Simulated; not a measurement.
# RaCl2 (CdCl2 type): how the settings move a single-point run

Aim: see which settings change the result for RaCl2 (CdCl2 type), by how much, and at what cost.

Computed with an electronic-structure code (reference: DFT PBE, scalar-relativistic, plane waves, PAW, unless a step's input says otherwise).

2 further runs of the same task are left out: 2 that didn't finish.

### Step 1. Starting point

It takes space group R-3m (No. 166, trigonal). Conventional cell: a = 4.964 Å, b = 4.964 Å, c = 24.567 Å, α = 90.00°, β = 90.00°, γ = 120.00°. Ra (site symmetry -3m) is surrounded by 6 Cl at 3.18 Å. Cl (site symmetry 3m) is surrounded by 3 Ra at 3.18 Å.

Coordinates:

```cif
data_structure
_symmetry_space_group_name_H-M 'P 1'
_symmetry_Int_Tables_number 1
_cell_length_a 8.6762
_cell_length_b 8.6762
_cell_length_c 8.6762
_cell_angle_alpha 33.248
_cell_angle_beta 33.248
_cell_angle_gamma 33.248
_cell_volume 174.78
loop_
_atom_site_label
_atom_site_type_symbol
_atom_site_fract_x
_atom_site_fract_y
_atom_site_fract_z
_atom_site_occupancy
Ra1 Ra 0.00000 0.00000 0.00000 1
Cl1 Cl 0.27722 0.27722 0.27722 1
Cl2 Cl 0.72278 0.72278 0.72278 1
```

### Step 2. Reference

The input, input.yaml:

```yaml
crystal:
  lattice:
    - [2.4821781898, 1.433086246, 8.1890792856]
    - [-2.4821781898, 1.433086246, 8.1890792856]
    - [0.0, -2.8661724921, 8.1890792856]
  atoms:
    - { symbol: Ra, position: [0.0, 0.0, 0.0] }
    - { symbol: Cl, position: [0.2772195737, 0.2772195737, 0.2772195737] }
    - { symbol: Cl, position: [0.7227804263, 0.7227804263, 0.7227804263] }
basis:
  ecutwfc: 600
  ecutrho_ratio: 5
kpoints:
  mp_grid: { grid: [6, 6, 6] }
  band_path:
    path:
      - [[0.0, 0.0, 0.0], [0.5, 0.5, 0.5], [0.81291674, 0.18708326, 0.5]]
      - [[0.5, -0.18708326, 0.18708326], [0.5, 0.0, 0.0], [0.0, 0.0, 0.0], [0.34354163, -0.34354163, 0.0]]
      - [[0.65645837, 0.0, 0.34354163], [0.5, 0.0, 0.5], [0.0, 0.0, 0.0]]
    npoints: 14
hamiltonian:
  xc: pbe
scf:
  occupations: { method: gaussian, width: 0.05 }
  n_extra_bands: 12
output:
  forces: true
  stress: true
  eigenvalues: true
  populations: true
  dos: { projected: true, de: 0.02, nscf_kmesh: { grid: [9, 9, 9] } }
  bader: true
  write_density: true
  write_potential: true
  elf: true
  volumetric_format: npy
```

On the command line:

```console
$ dft run input.yaml --threads 2 --pin off --max-ram 3072MiB --backend cpu --events-out ev --progress --plain --runs-dir out
```

Excerpt of the output:

```text
[...]
Basis set: ecut = 600 eV, 5817 PW (Γ), FFT grids on a1−a2, a2, −a2+a3, exchange–correlation on 90×160×90 points (8 copies of the dense FFT grid, shifted against one another)
[...]
k-points: 32 of 216
[...]
SCF iter   1: F=—  HF=-17527.553006 eV  |F-HF|=—  |Δ(HF+E_count)|=         —  Δρ=4.27e-2  dr2=8.32e0  ethr=3.10e-3  ⟨swp⟩=10.4  Hψ=6825  notcnv=0  defer=11
preconditioner: auto → Resta (q_TF=auto, 2.077 Å⁻¹)  ε∞=2.1  [insulator: Δε(μ)=3.951 eV  Ē_g=12.420 eV  σ=0.050 eV  W_gap=1.00  n_scr=28 (ndim 8)  ℏωp=13.2 eV  f_vac=0.345  D(μ)=0.00/eV (n_scr^D=0)  ε∞_Penn≈2.1]
SCF iter   2: F=—  HF=-17524.711858 eV  |F-HF|=—  |Δ(HF+E_count)|=    2.84e0  Δρ=1.22e-2  dr2=7.01e-1  ethr=3.10e-3  ⟨swp⟩=4.3  Hψ=2232  notcnv=0  defer=196
[...]
SCF iter   7: F=—  HF=-17524.425074 eV  |F-HF|=—  |Δ(HF+E_count)|=   7.51e-5  Δρ=2.60e-5  dr2=1.51e-6  ethr=2.88e-8  ⟨swp⟩=2.2  Hψ=1297  notcnv=0  defer=195
SCF iter   8: F=-17524.425072 eV  HF=-17524.425072 eV  |F-HF|=8.09e-8  |Δ(HF+E_count)|=   1.16e-6  Δρ=3.56e-6  dr2=4.61e-8  ethr=2.94e-10  ⟨swp⟩=19.3  Hψ=9868  notcnv=0
[...]
SCF converged after 8 iterations
Free energy (F): -17524.425072 eV
[...]
E sigma→0 (E₀):  -17524.425072 eV
Fermi energy:    1.636053 eV
[...]
  P = ⅓ Tr σ = -0.0047 GPa (-0.047 kbar)
[...]
```

It took 32 s on 2 threads of AMD EPYC 7R43 (Zen 3), shared host; peak memory 1.1 GiB.

### Step 3. Changing settings: mp_grid.grid [9, 9, 9], mp_grid.shift [0.5, 0.5, 0.5], dispersion d3bjatm

The input, input.yaml:

```yaml
crystal:
  lattice:
    - [2.482178189779, 1.433086246029, 8.189079285603]
    - [-2.482178189779, 1.433086246029, 8.189079285603]
    - [0.0, -2.866172492108, 8.189079285594]
  atoms:
    - { symbol: Ra, position: [0.0, 0.0, 0.0] }
    - { symbol: Cl, position: [0.2772195737, 0.2772195737, 0.2772195737] }
    - { symbol: Cl, position: [0.7227804263, 0.7227804263, 0.7227804263] }
basis:
  ecutwfc: 600
  ecutrho_ratio: 5
kpoints:
  mp_grid: { grid: [9, 9, 9], shift: [0.5, 0.5, 0.5] }
hamiltonian:
  xc: pbe
  dispersion: d3bjatm
scf:
  occupations: { method: gaussian, width: 0.05 }
output:
  forces: true
  stress: true
```

On the command line:

```console
$ dft run input.yaml --threads 2 --pin off --max-ram 3072MiB --backend cpu --events-out ev --progress --plain --runs-dir out
```

Log:

```text
Warning: RAYON_NUM_THREADS=2 ignored (pool sized by the plan → 2); use --threads N
basis.fft_grid_basis auto: the FFT boxes are laid along the combinations [[1, 0, -1], [0, 1, -1], [0, 0, 1]] of the cell's own vectors, 4.964, 4.964 and 8.676 Å long. The dense box has 45×45×80 points. Along the cell's own vectors, as sized, it would have 80×80×80, 3.16 times as many. Of the 12 symmetry operations that the crystal satisfies within crystal.symmetry.tolerance (time reversal apart; of a slab, those that keep its plane) the dense box along the cell's own vectors carries 12, and the one as laid loses 8 of those. basis.fft_grid_basis: typed keeps the cell's own vectors: state it where this run's energies or levels are differenced outside the engine with another run's, or held beside a run that keeps those vectors.
Engine: dft, x86_64-unknown-linux-gnu
Pseudopotentials: kind: paw
Pseudopotential: Ra, paw, valence charge 20, recommended cutoff 540 eV (normal), Ra.paw
Pseudopotential: Cl, paw, valence charge 7, recommended cutoff 420 eV (normal), Cl.paw
Functional definition: PBE
  parameter kappa = 0.804
  parameter beta = 0.06672455060314922
  exchange = pbe_x(kappa = kappa, mu = beta*pi^2/3)
  correlation = pbe_c(beta = beta)
Crystal: 3 atoms, lattice volume = 174.780 Å³
Basis set: ecut = 600 eV, 5817 PW (Γ), FFT grids on a1−a3, a2−a3, a3, exchange–correlation on 90×90×160 points (8 copies of the dense FFT grid, shifted against one another)
Bands: 21, of which v1, the nominal top of the filled ones, is band 17 counted from 1 (16 counted from 0)
Symmetry: 12 space group operations
Space group: R-3m (ITA 166), of the structure as read, at distance tolerance 5.6e-5 Å
k-points: 85 of 729
Non-local potential: Ra, projectors of the file, l = 0: 3, l = 1: 3, l = 2: 3, l = 3: 3
Non-local potential: Cl, projectors of the file, l = 0: 2, l = 1: 2, l = 2: 2
PAW form: soft (Blöchl's): semilocal exchange-correlation on the pseudo side does not see the compensation charge
PAW one-centre angular grid: Ra, 590 points (default); XC on 64 Gauss nodes
PAW one-centre angular grid: Cl, 110 points (default); XC on 64 Gauss nodes
Initial density: superposition of atomic densities (chi_scale 0.1, normalization cell, long waves kept (reshape's long-wave potential 0.15 eV rms))
Initial wavefunctions: pseudopotential atomic-orbital guess
Functional: x = pbe(κ = 0.804, μ = 0.2195149727645171), c = pbe(β = 0.06672455060314922)
SCF iter   1: F=—  HF=-17527.903744 eV  |F-HF|=—  |Δ(HF+E_count)|=         —  Δρ=4.27e-2  dr2=8.35e0  ethr=3.10e-3  ⟨swp⟩=12.9  Hψ=14063  notcnv=0
preconditioner: auto → Resta (q_TF=auto, 2.077 Å⁻¹)  ε∞=2.4  [insulator: Δε(μ)=3.961 eV  Ē_g=11.056 eV  σ=0.050 eV  W_gap=1.00  n_scr=28 (ndim 8)  ℏωp=13.2 eV  f_vac=0.345  D(μ)=0.00/eV (n_scr^D=0)  ε∞_Penn≈2.4]
SCF iter   2: F=—  HF=-17525.125008 eV  |F-HF|=—  |Δ(HF+E_count)|=    2.78e0  Δρ=1.26e-2  dr2=8.33e-1  ethr=3.10e-3  ⟨swp⟩=5.1  Hψ=5207  notcnv=0
SCF iter   3: F=—  HF=-17524.804570 eV  |F-HF|=—  |Δ(HF+E_count)|=   3.20e-1  Δρ=5.43e-3  dr2=1.24e-1  ethr=2.45e-3  ⟨swp⟩=5.3  Hψ=3884  notcnv=0  defer=3
SCF iter   4: F=—  HF=-17524.773623 eV  |F-HF|=—  |Δ(HF+E_count)|=   3.09e-2  Δρ=1.47e-3  dr2=5.66e-3  ethr=3.66e-4  ⟨swp⟩=5.7  Hψ=4221  notcnv=0  defer=8
SCF iter   5: F=—  HF=-17524.776263 eV  |F-HF|=—  |Δ(HF+E_count)|=   2.64e-3  Δρ=3.86e-4  dr2=4.79e-4  ethr=1.67e-5  ⟨swp⟩=2.5  Hψ=3034  notcnv=0  defer=2
SCF iter   6: F=—  HF=-17524.776425 eV  |F-HF|=—  |Δ(HF+E_count)|=   1.62e-4  Δρ=7.02e-5  dr2=1.27e-5  ethr=1.41e-6  ⟨swp⟩=3.1  Hψ=3538  notcnv=0  defer=1
SCF iter   7: F=—  HF=-17524.776496 eV  |F-HF|=—  |Δ(HF+E_count)|=   7.04e-5  Δρ=2.77e-5  dr2=1.53e-6  ethr=3.75e-8  ⟨swp⟩=2.4  Hψ=2853  notcnv=0  defer=1
SCF iter   8: F=—  HF=-17524.776494 eV  |F-HF|=—  |Δ(HF+E_count)|=   1.32e-6  Δρ=5.98e-6  dr2=1.23e-7  ethr=4.50e-9  ⟨swp⟩=2.9  Hψ=3160  notcnv=0
SCF iter   9: F=-17524.776494 eV  HF=-17524.776494 eV  |F-HF|=3.69e-9  |Δ(HF+E_count)|=   1.88e-7  Δρ=1.88e-6  dr2=6.84e-9  ethr=2.94e-10  ⟨swp⟩=5.0  Hψ=6537  notcnv=0
SCF 1 converged in 9 iterations: F = -17524.776494 eV  dr2 = 6.84e-9
SCF converged after 9 iterations
Free energy (F): -17524.776494 eV
Harris-Foulkes:  -17524.776494 eV  (|F-HF|=3.69e-9)
Internal energy: -17524.776494 eV  (E = F + TS)
E sigma→0 (E₀):  -17524.776494 eV
Fermi energy:    1.639502 eV
--- Per-component energies (eV) ---
  E_band       = -796.016254
  E_kinetic    = 647.536439
  E_local      = -5752.013385  (includes V_loc(G=0)·N_el)
  E_nonlocal   = 542.069447
  E_hartree    = 2311.001578
  E_xc         = -813.570949
  E_vxc        = -439.908647  (∫ρ·V_xc dr)
  E_paw        = -12746.967860  (= ΣΔE_a)
  E_vpaw       = -415.704377  (= ΣTr[D̂ρ^β])
  E_aug_tail   = 0.000239  (compensation charges beyond the density's cutoff)
  E_ewald      = -1712.480582
  E_disp       = -0.351421  (pairwise vdW)
  E_smearing   = -0.000000  (= −TS)
  E_closure    = -0.000000  (closes the sum)
  Σ components = -17524.776494   (vs F -17524.776494, Δ=0.00e0)
--- Forces (eV/Å), atoms counted from 1 ---
  atom   1  Ra     0.00000000     0.00000000    -0.00000000
  atom   2  Cl     0.00000000    -0.00000000     0.02197649
  atom   3  Cl     0.00000000     0.00000000    -0.02197649
  max |Σ_I F_I| component: 3.94e-31 eV/Å
--- Stress (GPa, compression-positive) ---
       -0.313955       0.000000       0.000000
        0.000000      -0.313955      -0.000000
        0.000000      -0.000000      -0.269201
  P = ⅓ Tr σ = -0.2990 GPa (-2.990 kbar)
```

Wall time 12 s (2 threads of AMD EPYC 7R43 (Zen 3), shared host); peak memory 1.1 GiB.

The energy moves by -117.1 meV/atom, nearly all of it the dispersion term itself (-117.1 meV/atom); that offset belongs to the model and is no gain or loss of stability.

### Step 4. Changed: ecutwfc 450 eV, lower_state_search light

The input, input.yaml:

```yaml
crystal:
  lattice:
    - [2.482178189779, 1.433086246029, 8.189079285603]
    - [-2.482178189779, 1.433086246029, 8.189079285603]
    - [0.0, -2.866172492108, 8.189079285594]
  atoms:
    - { symbol: Ra, position: [0.0, 0.0, 0.0] }
    - { symbol: Cl, position: [0.2772195737, 0.2772195737, 0.2772195737] }
    - { symbol: Cl, position: [0.7227804263, 0.7227804263, 0.7227804263] }
basis:
  ecutwfc: "450 eV"
  ecutrho_ratio: 5
kpoints:
  mp_grid: { grid: [6, 6, 6] }
hamiltonian:
  xc: pbe
scf:
  occupations: { method: gaussian, width: 0.05 }
  lower_state_search: light
output:
  forces: true
  stress: true
  write_density: true
  write_potential: true
  elf: true
  volumetric_format: npy
```

On the command line:

```console
$ dft run input.yaml --threads 2 --pin off --max-ram 3072MiB --backend cpu --events-out ev --progress --plain --runs-dir out
```

Log:

```text
Warning: basis.ecutwfc = 450 eV is below the records' recommended 540 eV, and the density's cutoff is lower with it unless basis.ecutrho_ratio is high enough to keep the records' density cutoff: compare with a run at a higher cutoff
Warning: basis.ecutrho_ratio = 5 (ecutrho = 2250 eV) is below the records' recommended 2700 eV
Warning: RAYON_NUM_THREADS=2 ignored (pool sized by the plan → 2); use --threads N
basis.fft_grid_basis auto: the FFT boxes are laid along the combinations [[1, -1, 0], [0, 1, 0], [0, -1, 1]] of the cell's own vectors, 4.964, 8.676 and 4.964 Å long. The dense box has 40×72×40 points. Along the cell's own vectors, as sized, it would have 72×72×72, 3.24 times as many. Of the 12 symmetry operations that the crystal satisfies within crystal.symmetry.tolerance (time reversal apart; of a slab, those that keep its plane) the dense box along the cell's own vectors carries 12, and the one as laid loses 8 of those. basis.fft_grid_basis: typed keeps the cell's own vectors: state it where this run's energies or levels are differenced outside the engine with another run's, or held beside a run that keeps those vectors. Those combinations have planes normal to reciprocal vector 3, as the cell's own vectors have. Each planar average written beside output.write_density, output.write_potential has a row for each plane of the box: 40. The volumetric files lie along those combinations, not along the cell's own vectors: a cube or XSF file states them, and fields.json those of NumPy files.
[... 9 set-up lines as earlier in the session ...]
Crystal: 3 atoms, lattice volume = 174.780 Å³
Basis set: ecut = 450 eV, 3821 PW (Γ), FFT grids on a1−a2, a2, −a2+a3, exchange–correlation on 80×144×80 points (8 copies of the dense FFT grid, shifted against one another)
Bands: 21, of which v1, the nominal top of the filled ones, is band 17 counted from 1 (16 counted from 0)
[... 2 set-up lines as earlier in the session ...]
k-points: 32 of 216
[... 8 set-up lines as earlier in the session ...]
SCF iter   1: F=—  HF=-17527.536524 eV  |F-HF|=—  |Δ(HF+E_count)|=         —  Δρ=4.27e-2  dr2=8.33e0  ethr=3.10e-3  ⟨swp⟩=12.2  Hψ=4964  notcnv=0
preconditioner: auto → Resta (q_TF=auto, 2.077 Å⁻¹)  ε∞=2.4  [insulator: Δε(μ)=3.943 eV  Ē_g=11.058 eV  σ=0.050 eV  W_gap=1.00  n_scr=28 (ndim 8)  ℏωp=13.2 eV  f_vac=0.342  D(μ)=0.00/eV (n_scr^D=0)  ε∞_Penn≈2.4  vacuum switching on, ρ_ref=8.9e-3 e/Å³]
SCF iter   2: F=—  HF=-17524.613166 eV  |F-HF|=—  |Δ(HF+E_count)|=    2.92e0  Δρ=1.27e-2  dr2=7.61e-1  ethr=3.10e-3  ⟨swp⟩=5.4  Hψ=1953  notcnv=0
SCF iter   3: F=—  HF=-17524.370027 eV  |F-HF|=—  |Δ(HF+E_count)|=   2.43e-1  Δρ=5.70e-3  dr2=1.09e-1  ethr=2.24e-3  ⟨swp⟩=4.8  Hψ=1427  notcnv=0  defer=1
SCF iter   4: F=—  HF=-17524.411098 eV  |F-HF|=—  |Δ(HF+E_count)|=   4.11e-2  Δρ=1.44e-3  dr2=3.79e-3  ethr=3.22e-4  ⟨swp⟩=5.1  Hψ=1585  notcnv=0  defer=2
SCF iter   5: F=—  HF=-17524.423987 eV  |F-HF|=—  |Δ(HF+E_count)|=   1.29e-2  Δρ=3.22e-4  dr2=2.52e-4  ethr=1.11e-5  ⟨swp⟩=3.0  Hψ=1254  notcnv=0  defer=1
SCF iter   6: F=—  HF=-17524.424707 eV  |F-HF|=—  |Δ(HF+E_count)|=   7.20e-4  Δρ=4.72e-5  dr2=2.68e-6  ethr=7.41e-7  ⟨swp⟩=2.3  Hψ=1118  notcnv=0  defer=1
SCF iter   7: F=—  HF=-17524.424656 eV  |F-HF|=—  |Δ(HF+E_count)|=   5.06e-5  Δρ=1.40e-5  dr2=3.45e-7  ethr=7.89e-9  ⟨swp⟩=2.1  Hψ=1104  notcnv=0
SCF iter   8: F=-17524.424657 eV  HF=-17524.424657 eV  |F-HF|=8.20e-8  |Δ(HF+E_count)|=   3.49e-7  Δρ=2.58e-6  dr2=2.24e-8  ethr=2.94e-10  ⟨swp⟩=15.9  Hψ=7023  notcnv=0
SCF 1 converged in 8 iterations: F = -17524.424657 eV  dr2 = 2.24e-8
WARN: The output density's exchange-correlation potential varies sharply where the density is thin. Do not read a vacuum level from v_tot or v_xc, or from such a field of the output density. On a cell that repeats whose density bears no net charge and no dipole along the vacuum's axis use v_es (v_loc + v_h of the components); under efield.dipole_correction with no amplitude use v_es + v_field, which holds any external_charges[].barrier, or the levels of the report's work_function block, which leave it out; under a non-zero efield.amplitude the vacuum is tilted and has no level; on a cell that repeats and bears such a dipole with no correction it is tilted too, and efield.dipole_correction with no amplitude gives each side of its ramp a level where efield: is served; in a cell that repeats whose density bears a net charge (total_charge, or a fill off its count) it is curved and has none; of a slab under crystal.periodic whose density bears no net charge use v_es, which has a level on each side, short of where the two are joined; of another it falls or rises all the way out and has none; of a slab beside external_charges read slab_vacuum_level instead, which it has where they leave it neutral. The grid or the basis barely resolves most such structure, and the values can differ between equally converged runs; as a rule a tighter scf.convergence.dr2_threshold does not remove it. Where the density itself ripples (under the LDA too) a higher basis.ecutwfc lessens it. The files hold the spikes' plane waves up to the density's cutoff. Files: v_tot_of_output_density and the like, and their columns of v_z.tsv (output.write_potential); v_xc_of_output_density and the like, and their columns of v_comp_z.tsv (output.write_potential_components). Measured: with its Gaussian average of σ = 0.25 Å subtracted twice, the exchange-correlation potential is over 0.1 eV at 10656 of the grid points where the equally averaged density (valence and model cores) is under 1e-3 e/Å³, and 1.74 eV at the most among them, at an averaged density of 1.3e-4 e/Å³. The input density's (outcome.potential() and, of a run that writes arrays, v_tot and v_xc) is over 0.1 eV, so measured, at 10648 points of its own thin density, 1.74 eV at the most. See output.write_potential in the manual, Limitations
SCF converged after 8 iterations
Free energy (F): -17524.424657 eV
Harris-Foulkes:  -17524.424657 eV  (|F-HF|=8.20e-8)
Internal energy: -17524.424657 eV  (E = F + TS)
E sigma→0 (E₀):  -17524.424657 eV
Fermi energy:    1.635982 eV
--- Per-component energies (eV) ---
  E_band       = -796.014854
  E_kinetic    = 647.545249
  E_local      = -5752.030325  (includes V_loc(G=0)·N_el)
  E_nonlocal   = 542.058134
  E_hartree    = 2311.009905
  E_xc         = -813.573017
  E_vxc        = -439.910471  (∫ρ·V_xc dr)
  E_paw        = -12746.974993  (= ΣΔE_a)
  E_vpaw       = -415.712143  (= ΣTr[D̂ρ^β])
  E_aug_tail   = 0.020972  (compensation charges beyond the density's cutoff)
  E_ewald      = -1712.480582
  E_smearing   = -0.000000  (= −TS)
  E_closure    = -0.000000  (closes the sum)
  Σ components = -17524.424657   (vs F -17524.424657, Δ=0.00e0)
--- Forces (eV/Å), atoms counted from 1 ---
  atom   1  Ra     0.00000000     0.00000000    -0.00000000
  atom   2  Cl     0.00000000     0.00000000    -0.00488021
  atom   3  Cl     0.00000000    -0.00000000     0.00488021
  max |Σ_I F_I| component: 1.58e-30 eV/Å
--- Stress (GPa, compression-positive) ---
        0.011017       0.000000       0.000000
        0.000000       0.011017       0.000000
        0.000000       0.000000      -0.035687
  P = ⅓ Tr σ = -0.0046 GPa (-0.046 kbar)
--- Band table (eV; the first three rows and the last of 32) ---
  k-point 0: bands = ["-61.6576", "-61.6475", "-61.6475", "-61.6223", "-61.6223", "-27.6269", "-13.0691", "-13.0587", "-9.3316", "-9.3316", "-9.2132", "-1.8448", "-1.8448", "-1.7253", "-0.9924", "-0.9924", "-0.9730", "4.1694", "5.9175", "5.9175", "6.8457"]
  k-point 1: bands = ["-61.6576", "-61.6475", "-61.6475", "-61.6223", "-61.6223", "-27.6245", "-13.1174", "-13.0429", "-9.3568", "-9.3115", "-9.2377", "-1.7562", "-1.7520", "-1.7073", "-1.0914", "-1.0231", "-0.9384", "4.5829", "5.6687", "6.1505", "6.6945"]
  k-point 2: bands = ["-61.6576", "-61.6475", "-61.6475", "-61.6223", "-61.6223", "-27.6197", "-13.2094", "-13.0107", "-9.4348", "-9.4060", "-9.1229", "-1.8843", "-1.5825", "-1.4395", "-1.1045", "-1.0764", "-0.9239", "5.2208", "5.6793", "6.3935", "6.7646"]
  k-point 31: bands = ["-61.6576", "-61.6475", "-61.6475", "-61.6223", "-61.6223", "-27.6269", "-13.0684", "-13.0595", "-9.3316", "-9.3316", "-9.2131", "-1.8437", "-1.8437", "-1.6940", "-1.0209", "-0.9940", "-0.9940", "4.6858", "5.6047", "5.9247", "5.9247"]
```

It took 4.8 s on 2 threads of AMD EPYC 7R43 (Zen 3), shared host; peak memory 0.68 GiB.

Changing the cutoff and search for lower states hardly moves the energy: +0.1 meV/atom.

(Part 1 of 2 ends here.)
